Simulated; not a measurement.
# TaBr4: a trial structure relaxed

The task: take a trial cell of TaBr4 to zero force and stress.

Computed with an electronic-structure code (DFT PBE, scalar-relativistic, plane waves, PAW, unless a step's input says otherwise).

## (1) The starting structure

It takes space group Pm-3m (No. 221, cubic). Conventional cell: a = 5.238 Å, b = 5.238 Å, c = 5.238 Å, α = 90.00°, β = 90.00°, γ = 90.00°. Ta (site symmetry m-3m) is surrounded by 12 Br at 3.70 Å. Br (site symmetry m-3m) has 6 Br at 2.62 Å as nearest neighbours. Br (site symmetry 4/mmm) has 10 Br at 2.62 to 3.70 Å and 4 Ta at 3.70 Å as nearest neighbours.

Coordinates:

```cif
data_structure
_symmetry_space_group_name_H-M 'Pm-3m'
_symmetry_Int_Tables_number 221
_cell_length_a 5.2384
_cell_length_b 5.2384
_cell_length_c 5.2384
_cell_angle_alpha 90.000
_cell_angle_beta 90.000
_cell_angle_gamma 90.000
_cell_volume 143.75
loop_
_atom_site_label
_atom_site_type_symbol
_atom_site_symmetry_multiplicity
_atom_site_Wyckoff_symbol
_atom_site_fract_x
_atom_site_fract_y
_atom_site_fract_z
_atom_site_occupancy
Ta1 Ta 1 a 0.00000 0.00000 0.00000 1
Br1 Br 1 b 0.50000 0.50000 0.50000 1
Br2 Br 3 c 0.00000 0.50000 0.50000 1
```

The cell is invented: species swapped into a database cell of Mn4N (Pm-3m, No. 221). Lengths come from tabulated atomic sizes and are only a guess.

## (2) A first look at the guess

Contents of input.yaml:

```yaml
crystal:
  lattice:
    - [5.23843369, 0.0, 0.0]
    - [0.0, 5.23843369, 0.0]
    - [0.0, 0.0, 5.23843369]
  atoms:
    - { symbol: Ta, position: [0.0, 0.0, 0.0] }
    - { symbol: Br, position: [0.5, 0.5, 0.5] }
    - { symbol: Br, position: [0.0, 0.5, 0.5] }
    - { symbol: Br, position: [0.5, 0.0, 0.5] }
    - { symbol: Br, position: [0.5, 0.5, 0.0] }
basis:
  ecutwfc: 420
kpoints:
  mp_grid: { grid: [4, 4, 4] }
hamiltonian:
  xc: pbe
scf:
  occupations: { method: gaussian, width: 0.1 }
  lower_state_search: "off"
output:
  forces: true
  stress: true
  eigenvalues: true
```

Started as:

```bash
$ dft run input.yaml --threads 1 --pin off --max-ram 2048MiB --backend cpu --events-out ev --progress --plain --runs-dir out
```

Output, cut to the lines that bear on the results:

```text
[...]
SCF converged after 9 iterations
Free energy (F): -21056.450319 eV
[...]
E sigma→0 (E₀):  -21056.408921 eV
Entropy (-TS):   -0.082797 eV (-16.559 meV/atom)
Fermi energy:    6.385773 eV
[...]
--- Forces (eV/Å), atoms counted from 1 ---
  atom   1  Ta    -0.00000000     0.00000000    -0.00000000
  atom   2  Br     0.00000000    -0.00000000     0.00000000
  atom   3  Br     0.00000000     0.00000000     0.00000000
  atom   4  Br     0.00000000    -0.00000000    -0.00000000
  atom   5  Br     0.00000000    -0.00000000     0.00000000
[...]
--- Stress (GPa, compression-positive) ---
        4.731758       0.000000       0.000000
        0.000000       4.731758       0.000000
        0.000000       0.000000       4.731758
  P = ⅓ Tr σ = 4.7318 GPa (47.318 kbar)
--- Band table (eV; the first three rows and the last of 10) ---
[...]
```

It took 3.6 s on 1 thread of Intel Xeon Platinum 8259CL at 2.50GHz (Skylake/Cascade Lake), shared host; peak memory 0.43 GiB.

From the probe: pressure 4.7 GPa, largest force 0.00 eV/Å, gap on this mesh none (metal). A guess like this is first relaxed loosely on the coarse mesh.

## (3) Spin check on a coarse mesh

Edit input.yaml of step 2 so:

```diff
@@ -6,3 +6,3 @@
   atoms:
-    - { symbol: Ta, position: [0.0, 0.0, 0.0] }
+    - { symbol: Ta, position: [0.0, 0.0, 0.0], spin: 1.0 }
     - { symbol: Br, position: [0.5, 0.5, 0.5] }
@@ -24 +24,4 @@
   eigenvalues: true
+  populations: true
+magnetization:
+  spin_polarized: true
```

Started as:

```bash
$ dft run input.yaml --threads 1 --pin off --max-ram 2048MiB --backend cpu --events-out ev --progress --plain --runs-dir out
```

Output, cut to the lines that bear on the results:

```text
[...]
SCF converged after 25 iterations
Magnetization: 4.4530 μB (22.7265 up, 18.2735 down)
Absolute magnetization: 4.4605 μB (∫|ρ↑−ρ↓|, with the PAW one-centre terms)
Spin contamination: 0.0698 ħ² per cell (⟨S²⟩ above its minimum at these occupations)
Per-site moments (μB) at R_I (Å): [(3.0142018084599673, 1.527954443810466), (0.29383178743322547, 1.0804269485625), (0.10340773833844878, 1.0804269485625), (0.10340773833844895, 1.0804269485625), (0.10340773833844856, 1.0804269485625)]
Free energy (F): -21057.497640 eV
[...]
E sigma→0 (E₀):  -21057.469593 eV
Entropy (-TS):   -0.056093 eV (-11.219 meV/atom)
Fermi energy:    6.391189 eV
[...]
--- Forces (eV/Å), atoms counted from 1 ---
  atom   1  Ta    -0.00000000    -0.00000000    -0.00000000
  atom   2  Br     0.00000000     0.00000000     0.00000000
  atom   3  Br     0.00000000    -0.00000000    -0.00000000
  atom   4  Br     0.00000000    -0.00000000    -0.00000000
  atom   5  Br     0.00000000    -0.00000000    -0.00000000
[...]
--- Stress (GPa, compression-positive) ---
        6.009080       0.000000       0.000000
        0.000000       6.009080      -0.000000
        0.000000      -0.000000       6.009080
  P = ⅓ Tr σ = 6.0091 GPa (60.091 kbar)
--- Band table (eV; the first three rows and the last of 20) ---
[...]
--- Löwdin populations: 5 sites ---
  site symbol       q [e]    m [muB]
     0     Ta     12.3985     3.6643
     1     Br      6.6724     0.3494
     2     Br      7.2205     0.1228
     3     Br      7.2205     0.1228
     4     Br      7.2205     0.1228
  spilling = 0.006529 (of n_electrons = 41.000000)
```

Wall time 12 s (1 thread of Intel Xeon Platinum 8259CL at 2.50GHz (Skylake/Cascade Lake), shared host); peak memory 0.45 GiB.

Per atom:

| atom | moment in the atom's sphere (μB) | Löwdin electrons |
| --- | --- | --- |
| Ta1 | 3.01 | 12.40 |
| Br2 | 0.29 | 6.67 |
| Br3 | 0.10 | 7.22 |
| Br4 | 0.10 | 7.22 |
| Br5 | 0.10 | 7.22 |

The Löwdin counts miss 0.27 of the 41 electrons, which the atomic orbitals do not span, so they are no charges.

The same cell is solved with trial moments on Ta. The largest site moment that stays is 3.01 μB and the cell's total 4.45 μB. The workflow keeps spin only above 0.25 μB on a site, so spin is kept from here on.

## (4) Rough relaxation on the coarse mesh

Edit input.yaml of step 3 so:

```diff
@@ -27 +27,6 @@
   spin_polarized: true
+relax:
+  adjacent_minimum: "off"
+  f_tol: 0.04
+  max_steps: 70
+  cell: { stress_tol: 0.4 }
```

Started as:

```bash
$ dft run input.yaml --threads 1 --pin off --max-ram 2048MiB --backend cpu --events-out ev --progress --plain --runs-dir out
```

Output:

```text
Warning: RAYON_NUM_THREADS=1 ignored (pool sized by the plan → 1); use --threads N
Engine: dft, x86_64-unknown-linux-gnu
Pseudopotentials: kind: paw
Pseudopotential: Ta, paw, valence charge 13, recommended cutoff 420 eV (normal), Ta.paw
Pseudopotential: Br, paw, valence charge 7, recommended cutoff 420 eV (normal), Br.paw
Functional definition: PBE
  parameter kappa = 0.804
  parameter beta = 0.06672455060314922
  exchange = pbe_x(kappa = kappa, mu = beta*pi^2/3)
  correlation = pbe_c(beta = beta)
Crystal: 5 atoms, lattice volume = 143.749 Å³
Basis set: ecut = 420 eV, 2801 PW (Γ), exchange–correlation on 72×72×72 points (8 copies of the dense FFT grid, shifted against one another)
Bands: 26, of which v1, the nominal top of the filled ones, is band 21 counted from 1 (20 counted from 0)
Symmetry: 48 space group operations
Space group: Pm-3m (ITA 221), of the structure as read, at distance tolerance 5.2e-5 Å
Magnetic group: BNS 221.92 (UNI 1594), of the structure as read, at distance tolerance 5.2e-5 Å
k-points: 10 of 64
Non-local potential: Ta, projectors of the file, l = 0: 3, l = 1: 2, l = 2: 2, l = 3: 1
Non-local potential: Br, projectors of the file, l = 0: 2, l = 1: 2, l = 2: 2
PAW form: soft (Blöchl's): semilocal exchange-correlation on the pseudo side does not see the compensation charge
PAW one-centre angular grid: Ta, 590 points (default); XC on 64 Gauss nodes
PAW one-centre angular grid: Br, 110 points (default); XC on 64 Gauss nodes
Initial density: superposition of atomic densities (chi_scale 0.1, normalization cell, long waves kept (reshape's long-wave potential 0.02 eV rms))
Starting moments: Σ|m| = 1 μB on 1 of 5 sites
Initial wavefunctions: pseudopotential atomic-orbital guess
Functional: x = pbe(κ = 0.804, μ = 0.2195149727645171), c = pbe(β = 0.06672455060314922)
SCF iter   1: F=—  HF=-21061.988732 eV  |F-HF|=—  |Δ(HF+E_count)|=         —  Δρ=6.06e-2 (↑6.06e-2 ↓3.61e-2)  dr2=4.76e1  dr2_m=4.68e-1  M=2.881 μB ∫|m|=2.882 μB  β_m=1.00  ethr=3.10e-3  ⟨swp⟩=6.7  Hψ=5644  notcnv=0  defer=6
automatic band count: the SCF goes on with 31 bands, as 26 were too few: the levels above may hold too much charge
preconditioner: auto → Kerker (q_TF=auto, 2.214 Å⁻¹)  [metal: Δε(μ)=0.037 eV  Ē_g=8.723 eV  σ=0.100 eV  W_gap=0.21  n_scr=26 (ndim 8)  ℏωp=17.8 eV  f_vac=0.000  D(μ)=9.84/eV (n_scr^D=92)]
spin=Collinear: Kerker preconditioning applied to the charge; magnetization (m = ρ↑ − ρ↓) channel mixes plain (no charge-response kernel on spin).
SCF iter   2: F=—  HF=-21057.664384 eV  |F-HF|=—  |Δ(HF+E_count)|=    4.32e0  Δρ=3.73e-2 (↑3.73e-2 ↓1.84e-2)  dr2=1.17e1  dr2_m=5.41e-1  M=4.623 μB ∫|m|=4.624 μB  β_m=1.00  ethr=3.10e-3  ⟨swp⟩=3.4  Hψ=1401  notcnv=0  defer=44
SCF iter   3: F=—  HF=-21058.589808 eV  |F-HF|=—  |Δ(HF+E_count)|=   9.25e-1  Δρ=4.28e-2 (↑4.28e-2 ↓1.77e-2)  dr2=1.10e1  dr2_m=6.74e-1  M=2.429 μB ∫|m|=2.448 μB  β_m=0.30  ethr=3.10e-3  ⟨swp⟩=3.2  Hψ=1304  notcnv=0  defer=57
SCF iter   4: F=—  HF=-21057.661324 eV  |F-HF|=—  |Δ(HF+E_count)|=   9.28e-1  Δρ=2.46e-2 (↑2.46e-2 ↓1.25e-2)  dr2=5.97e0  dr2_m=1.83e-1  M=5.085 μB ∫|m|=5.087 μB  β_m=1.00  ethr=3.10e-3  ⟨swp⟩=3.4  Hψ=1156  notcnv=0  defer=63
SCF iter   5: F=—  HF=-21060.506238 eV  |F-HF|=—  |Δ(HF+E_count)|=    2.84e0  Δρ=5.65e-2 (↑5.65e-2 ↓2.09e-2)  dr2=2.15e1  dr2_m=1.05e0  M=2.440 μB ∫|m|=2.443 μB  β_m=0.30  ethr=3.10e-3  ⟨swp⟩=3.0  Hψ=1306  notcnv=0  defer=59
SCF iter   6: F=—  HF=-21057.815727 eV  |F-HF|=—  |Δ(HF+E_count)|=    2.69e0  Δρ=2.75e-2 (↑2.75e-2 ↓1.47e-2)  dr2=6.82e0  dr2_m=2.43e-1  M=2.465 μB ∫|m|=2.669 μB  β_m=0.30  ethr=3.10e-3  ⟨swp⟩=3.3  Hψ=1246  notcnv=0  defer=57
SCF iter   7: F=—  HF=-21057.442414 eV  |F-HF|=—  |Δ(HF+E_count)|=   3.73e-1  Δρ=6.89e-3 (↑6.89e-3 ↓4.18e-3)  dr2=6.64e-2  dr2_m=3.27e-2  M=4.104 μB ∫|m|=4.108 μB  β_m=1.00  ethr=3.10e-3  ⟨swp⟩=1.6  Hψ=730  notcnv=0  defer=57
SCF iter   8: F=—  HF=-21057.609225 eV  |F-HF|=—  |Δ(HF+E_count)|=   1.67e-1  Δρ=1.98e-2 (↑1.98e-2 ↓1.04e-2)  dr2=3.50e0  dr2_m=1.29e-1  M=2.912 μB ∫|m|=2.990 μB  β_m=0.30  ethr=1.62e-4  ⟨swp⟩=2.0  Hψ=1008  notcnv=0  defer=60
SCF iter   9: F=—  HF=-21057.535220 eV  |F-HF|=—  |Δ(HF+E_count)|=   7.40e-2  Δρ=1.24e-2 (↑1.24e-2 ↓7.23e-3)  dr2=1.87e0  dr2_m=3.07e-2  M=3.198 μB ∫|m|=3.239 μB  β_m=1.00  ethr=1.62e-4  ⟨swp⟩=1.5  Hψ=829  notcnv=0  defer=63
SCF iter  10: F=—  HF=-21057.442927 eV  |F-HF|=—  |Δ(HF+E_count)|=   9.23e-2  Δρ=6.52e-3 (↑3.37e-3 ↓6.52e-3)  dr2=2.52e-1  dr2_m=1.86e-2  M=3.554 μB ∫|m|=3.567 μB  β_m=1.00  ethr=1.62e-4  ⟨swp⟩=2.2  Hψ=941  notcnv=0  defer=63
SCF iter  11: F=—  HF=-21057.469663 eV  |F-HF|=—  |Δ(HF+E_count)|=   2.67e-2  Δρ=3.59e-3 (↑3.59e-3 ↓3.21e-3)  dr2=4.14e-3  dr2_m=1.48e-2  M=3.952 μB ∫|m|=3.961 μB  β_m=1.00  ethr=1.62e-4  ⟨swp⟩=1.6  Hψ=669  notcnv=0  defer=63
SCF iter  12: F=—  HF=-21057.486253 eV  |F-HF|=—  |Δ(HF+E_count)|=   1.66e-2  Δρ=1.58e-3 (↑1.58e-3 ↓1.29e-3)  dr2=2.55e-3  dr2_m=2.08e-3  M=4.091 μB ∫|m|=4.103 μB  β_m=1.00  ethr=1.01e-5  ⟨swp⟩=2.0  Hψ=1090  notcnv=0  defer=63
SCF iter  13: F=—  HF=-21057.513238 eV  |F-HF|=—  |Δ(HF+E_count)|=   2.70e-2  Δρ=8.42e-3 (↑8.42e-3 ↓3.54e-3)  dr2=6.20e-1  dr2_m=1.83e-2  M=3.726 μB ∫|m|=3.749 μB  β_m=0.30  ethr=6.21e-6  ⟨swp⟩=2.1  Hψ=995  notcnv=0  defer=63
SCF iter  14: F=—  HF=-21057.497731 eV  |F-HF|=—  |Δ(HF+E_count)|=   1.55e-2  Δρ=4.49e-3 (↑4.49e-3 ↓2.14e-3)  dr2=2.35e-1  dr2_m=2.19e-3  M=3.907 μB ∫|m|=3.924 μB  β_m=0.30  ethr=6.21e-6  ⟨swp⟩=2.0  Hψ=892  notcnv=0  defer=63
SCF iter  15: F=—  HF=-21057.492594 eV  |F-HF|=—  |Δ(HF+E_count)|=   5.14e-3  Δρ=2.55e-3 (↑2.55e-3 ↓1.78e-3)  dr2=1.03e-1  dr2_m=4.81e-4  M=4.016 μB ∫|m|=4.029 μB  β_m=0.30  ethr=6.21e-6  ⟨swp⟩=1.1  Hψ=577  notcnv=0  defer=63
Mixer restart at iter 15: flushing history
spin-set hold released at iteration 15 (site moments contracting): the magnetisation degrees of freedom join the quasi-Newton model from the next iteration; the mixer history was flushed
SCF iter  16: F=—  HF=-21057.496195 eV  |F-HF|=—  |Δ(HF+E_count)|=   3.60e-3  Δρ=6.41e-3 (↑6.41e-3 ↓3.99e-3)  dr2=2.11e-1  dr2_m=2.44e-2  M=4.523 μB ∫|m|=4.530 μB  β_m=0.12  ethr=6.21e-6  ⟨swp⟩=2.0  Hψ=964  notcnv=0  defer=63  recentre
SCF iter  17: F=—  HF=-21057.490761 eV  |F-HF|=—  |Δ(HF+E_count)|=   5.43e-3  Δρ=1.54e-3 (↑1.34e-3 ↓1.54e-3)  dr2=9.77e-3  dr2_m=2.16e-3  M=4.178 μB ∫|m|=4.189 μB  β_m=0.06  ethr=6.21e-6  ⟨swp⟩=2.8  Hψ=1009  notcnv=0  defer=63
SCF iter  18: F=—  HF=-21057.491675 eV  |F-HF|=—  |Δ(HF+E_count)|=   9.14e-4  Δρ=1.64e-3 (↑1.58e-3 ↓1.64e-3)  dr2=1.54e-4  dr2_m=3.33e-3  M=4.261 μB ∫|m|=4.272 μB  β_m=0.07  ethr=6.21e-6  ⟨swp⟩=1.0  Hψ=586  notcnv=0  defer=63
SCF iter  19: F=—  HF=-21057.493699 eV  |F-HF|=—  |Δ(HF+E_count)|=   2.02e-3  Δρ=1.33e-3 (↑1.29e-3 ↓1.33e-3)  dr2=1.17e-4  dr2_m=2.20e-3  M=4.301 μB ∫|m|=4.312 μB  β_m=0.32  ethr=3.75e-7  ⟨swp⟩=2.1  Hψ=931  notcnv=0  defer=63
SCF iter  20: F=—  HF=-21057.497632 eV  |F-HF|=—  |Δ(HF+E_count)|=   3.93e-3  Δρ=2.15e-4 (↑2.15e-4 ↓1.01e-4)  dr2=4.46e-5  dr2_m=2.36e-5  M=4.447 μB ∫|m|=4.459 μB  β_m=0.37  ethr=2.85e-7  ⟨swp⟩=3.4  Hψ=1310  notcnv=0  defer=63
SCF iter  21: F=—  HF=-21057.497620 eV  |F-HF|=—  |Δ(HF+E_count)|=   1.13e-5  Δρ=1.38e-4 (↑1.38e-4 ↓8.87e-5)  dr2=1.88e-5  dr2_m=1.18e-5  M=4.450 μB ∫|m|=4.462 μB  β_m=0.69  ethr=1.09e-7  ⟨swp⟩=1.3  Hψ=659  notcnv=0  defer=63
SCF iter  22: F=—  HF=-21057.497634 eV  |F-HF|=—  |Δ(HF+E_count)|=   1.40e-5  Δρ=6.81e-5 (↑6.81e-5 ↓5.65e-5)  dr2=5.54e-6  dr2_m=4.02e-6  M=4.456 μB ∫|m|=4.469 μB  β_m=0.73  ethr=4.59e-8  ⟨swp⟩=2.3  Hψ=997  notcnv=0  defer=63
SCF iter  23: F=—  HF=-21057.497639 eV  |F-HF|=—  |Δ(HF+E_count)|=   5.21e-6  Δρ=1.08e-5 (↑1.08e-5 ↓6.47e-6)  dr2=6.26e-7  dr2_m=6.65e-8  M=4.454 μB ∫|m|=4.467 μB  β_m=0.87  ethr=1.35e-8  ⟨swp⟩=2.5  Hψ=925  notcnv=0  defer=63
SCF iter  24: F=—  HF=-21057.497640 eV  |F-HF|=—  |Δ(HF+E_count)|=   2.08e-7  Δρ=4.89e-6 (↑4.89e-6 ↓2.07e-6)  dr2=1.52e-7  dr2_m=1.13e-8  M=4.453 μB ∫|m|=4.466 μB  β_m=0.93  ethr=1.53e-9  ⟨swp⟩=1.5  Hψ=628  notcnv=0  defer=63
SCF iter  25: F=-21057.497640 eV  HF=-21057.497640 eV  |F-HF|=1.19e-8  |Δ(HF+E_count)|=   3.59e-8  Δρ=1.97e-6 (↑1.97e-6 ↓6.42e-7)  dr2=1.82e-8  dr2_m=1.80e-9  M=4.453 μB ∫|m|=4.465 μB  ethr=2.44e-10  ⟨swp⟩=11.7  Hψ=2939  notcnv=0
SCF 1 converged in 25 iterations: F = -21057.497640 eV  dr2 = 1.82e-8
relax step   1: F+E_penalty+E_count = -21057.49763972 eV  Δ(F+E_penalty+E_count) = +0.000e0 eV  max|allowed force component| = 1.031e-29 eV/Å  Δτ_max = 0.0000 Å  P = +6.009 GPa  Ω = 143.749 Å³  (25 SCF iters, dr2 threshold 1.00e-7 eV, accepted)
[... 20 lines left out ...]
relax step   2: F+E_penalty+E_count = -21057.93407170 eV  Δ(F+E_penalty+E_count) = -4.364e-1 eV  max|allowed force component| = 2.787e-30 eV/Å  Δτ_max = 0.0000 Å  P = +1.122 GPa  Ω = 165.324 Å³  energy of the carried Pulay correction = -2.125e-3 eV  (11 SCF iters, dr2 threshold 5.00e-7 eV, accepted)
[... 19 lines left out ...]
relax step   3: F+E_penalty+E_count = -21057.95911296 eV  Δ(F+E_penalty+E_count) = -2.504e-2 eV  max|allowed force component| = 8.651e-30 eV/Å  Δτ_max = 0.0000 Å  P = +0.295 GPa  Ω = 171.213 Å³  energy of the carried Pulay correction = -2.654e-3 eV  (12 SCF iters, dr2 threshold 5.00e-7 eV, accepted)
[... 13 lines left out ...]
relax step   4: F+E_penalty+E_count = -21057.96192812 eV  Δ(F+E_penalty+E_count) = -2.815e-3 eV  max|allowed force component| = 2.551e-30 eV/Å  Δτ_max = 0.0000 Å  P = +0.305 GPa  Ω = 171.213 Å³  stress off target by 3.05e-1 GPa  SCF on the basis re-selected at this cell (its energy is not comparable with the rows above)  (7 SCF iters)
basis re-selected at this cell: Δ(F+E_penalty+E_count) = -2.815e-3 eV, ΔP = +0.010 GPa vs the last step (what re-selecting the basis moved, of the pressure what is left beyond the Pulay correction that the steps carried, after the strain that the cell walked since its last selection, with what the two solves' SCF thresholds leave and, on support functions, any second-order correction that the steps lacked; it is no measure of the basis error at this ecutwfc). The dense FFT grid was sized anew with the basis: this SCF ran on 40×40×40 points, the steps before it on 36×36×36, so part of this shift can come from that change (see relax.cell in the input reference). This SCF's stress stands 3.05e-1 GPa from its target on what of the cell is left free (relax.cell.stress_tol is 4.00e-1 GPa) and its largest allowed force component is 2.55e-30 eV/Å (relax.f_tol is 4.00e-2 eV/Å): within both
SCF converged after 7 iterations
Magnetization: 4.6570 μB (22.8285 up, 18.1715 down)
Absolute magnetization: 4.6603 μB (∫|ρ↑−ρ↓|, with the PAW one-centre terms)
Spin contamination: 0.0599 ħ² per cell (⟨S²⟩ above its minimum at these occupations)
Per-site moments (μB) at R_I (Å): [(3.141722836307112, 1.619649278045051), (0.3764741958575668, 1.1452649876495518), (0.15035387268864317, 1.1452649876495518), (0.150353872688643, 1.1452649876495518), (0.15035387268864306, 1.1452649876495518)]
Free energy (F): -21057.961928 eV
Harris-Foulkes:  -21057.961928 eV  (|F-HF|=1.03e-9)
Internal energy: -21057.893191 eV  (E = F + TS)
E sigma→0 (E₀):  -21057.927560 eV
Entropy (-TS):   -0.068737 eV (-13.747 meV/atom)
Fermi energy:    4.128554 eV
--- Per-component energies (eV) ---
  E_band       = -365.200207
  E_kinetic    = 888.989621
  E_local      = -1994.291712  (includes V_loc(G=0)·N_el)
  E_nonlocal   = 295.794595
  E_hartree    = 603.755912
  E_xc         = -1265.666814
  E_vxc        = -604.647966  (∫ρ·V_xc dr)
  E_paw        = -17383.418227  (= ΣΔE_a)
  E_vpaw       = -158.557170  (= ΣTr[D̂ρ^β])
  E_aug_tail   = 0.000152  (compensation charges beyond the density's cutoff)
  E_ewald      = -2203.056719
  E_smearing   = -0.068737  (= −TS)
  E_closure    = -0.000000  (closes the sum)
  Σ components = -21057.961928   (vs F -21057.961928, Δ=0.00e0)
--- Forces (eV/Å), atoms counted from 1 ---
  atom   1  Ta     0.00000000     0.00000000     0.00000000
  atom   2  Br    -0.00000000    -0.00000000    -0.00000000
  atom   3  Br    -0.00000000    -0.00000000     0.00000000
  atom   4  Br    -0.00000000     0.00000000    -0.00000000
  atom   5  Br     0.00000000     0.00000000    -0.00000000
  max |Σ_I F_I| component: 3.02e-30 eV/Å
--- Stress (GPa, compression-positive) ---
        0.305351      -0.000000      -0.000000
        0.000000       0.305351      -0.000000
       -0.000000      -0.000000       0.305351
  P = ⅓ Tr σ = 0.3054 GPa (3.054 kbar)
--- Band table (eV; the first three rows and the last of 20) ---
  k-point 0 ↑: bands = ["-65.2558", "-31.8825", "-31.8825", "-31.8825", "-12.7923", "-10.4421", "-10.4421", "-9.5787", "-2.0980", "-2.0980", "-2.0980", "1.7521", "1.7521", "1.7521", "1.8797", "1.8797", "1.8797", "2.3049", "3.4881", "3.4881", "3.9479", "3.9479", "3.9479", "5.3558", "5.3558", "5.3558", "9.5294", "9.5294", "9.5294", "10.0686", "10.0686"]
[... 3 lines left out ...]
--- Relaxed structure (3 steps of the walk, 3 accepted, 1 SCFs on fresh bases) ---
  F+E_penalty+E_count = -21057.96192812 eV   max|allowed force component| = 2.551e-30 eV/Å   (the final SCF, on the basis selected at the relaxed cell)
  cell:  # Å, volume = 171.2127 Å³
    - [5.552799940119039, -2.4395112628904986e-33, -5.135813185032629e-34]
    - [-2.4395112628904986e-33, 5.552799940119039, 0.0]
    - [-1.0271626370065257e-33, 0.0, 5.552799940119039]
  atoms:
    - { symbol: Ta, position: [-4.902050392279341e-36, 1.0416857083654765e-35, -6.127562990396826e-36] }
    - { symbol: Br, position: [0.5, 0.5, 0.5] }
    - { symbol: Br, position: [-4.902050392227783e-36, 0.5, 0.5] }
    - { symbol: Br, position: [0.5, -4.902050392301765e-36, 0.5] }
    - { symbol: Br, position: [0.5, 0.5, 6.127562990386513e-36] }
--- Löwdin populations: 5 sites ---
  site symbol       q [e]    m [muB]
     0     Ta     12.2746     3.6593
     1     Br      6.7412     0.4281
     2     Br      7.2645     0.1729
     3     Br      7.2645     0.1729
     4     Br      7.2645     0.1729
  spilling = 0.004655 (of n_electrons = 41.000000)
```

Wall time 33 s (1 thread of Intel Xeon Platinum 8259CL at 2.50GHz (Skylake/Cascade Lake), shared host); peak memory 0.52 GiB.

The steps of the relaxation:

| step | E - E(step 1) (eV/cell) | largest force component (eV/Å) | pressure (GPa) | volume (Å³) |
| --- | --- | --- | --- | --- |
| 1 | 0.0000 | 0.0000 | 6.01 | 143.75 |
| 2 | -0.4364 | 0.0000 | 1.12 | 165.32 |
| 3 | -0.4615 | 0.0000 | 0.30 | 171.21 |
| 4 | -0.4643 | 0.0000 | 0.31 | 171.21 |

Step 1 is the start. Step 4 repeats the geometry before it on a plane-wave basis chosen anew for that cell, so its energy need not be comparable with the rows above.

|  | before | after | change |
| --- | --- | --- | --- |
| a (Å) | 5.238 | 5.553 | +6.0 % |
| b (Å) | 5.238 | 5.553 | +6.0 % |
| c (Å) | 5.238 | 5.553 | +6.0 % |
| volume (Å³/atom) | 28.75 | 34.24 | +19.1 % |
| shortest distance (Å) | 2.619 | 2.776 | +6.0 % |
| space group (0.01 Å) | Pm-3m | Pm-3m | same |

The run keeps the 48 symmetry operations of the start, so it could not have lowered the symmetry.

Site by site:

| atom | moment in the atom's sphere (μB) | Löwdin electrons |
| --- | --- | --- |
| Ta1 | 3.14 | 12.27 |
| Br2 | 0.38 | 6.74 |
| Br3 | 0.15 | 7.26 |
| Br4 | 0.15 | 7.26 |
| Br5 | 0.15 | 7.26 |

The Löwdin counts miss 0.19 of the 41 electrons, which the atomic orbitals do not span, so they are no charges.

(Continued in part 2 of 2.)
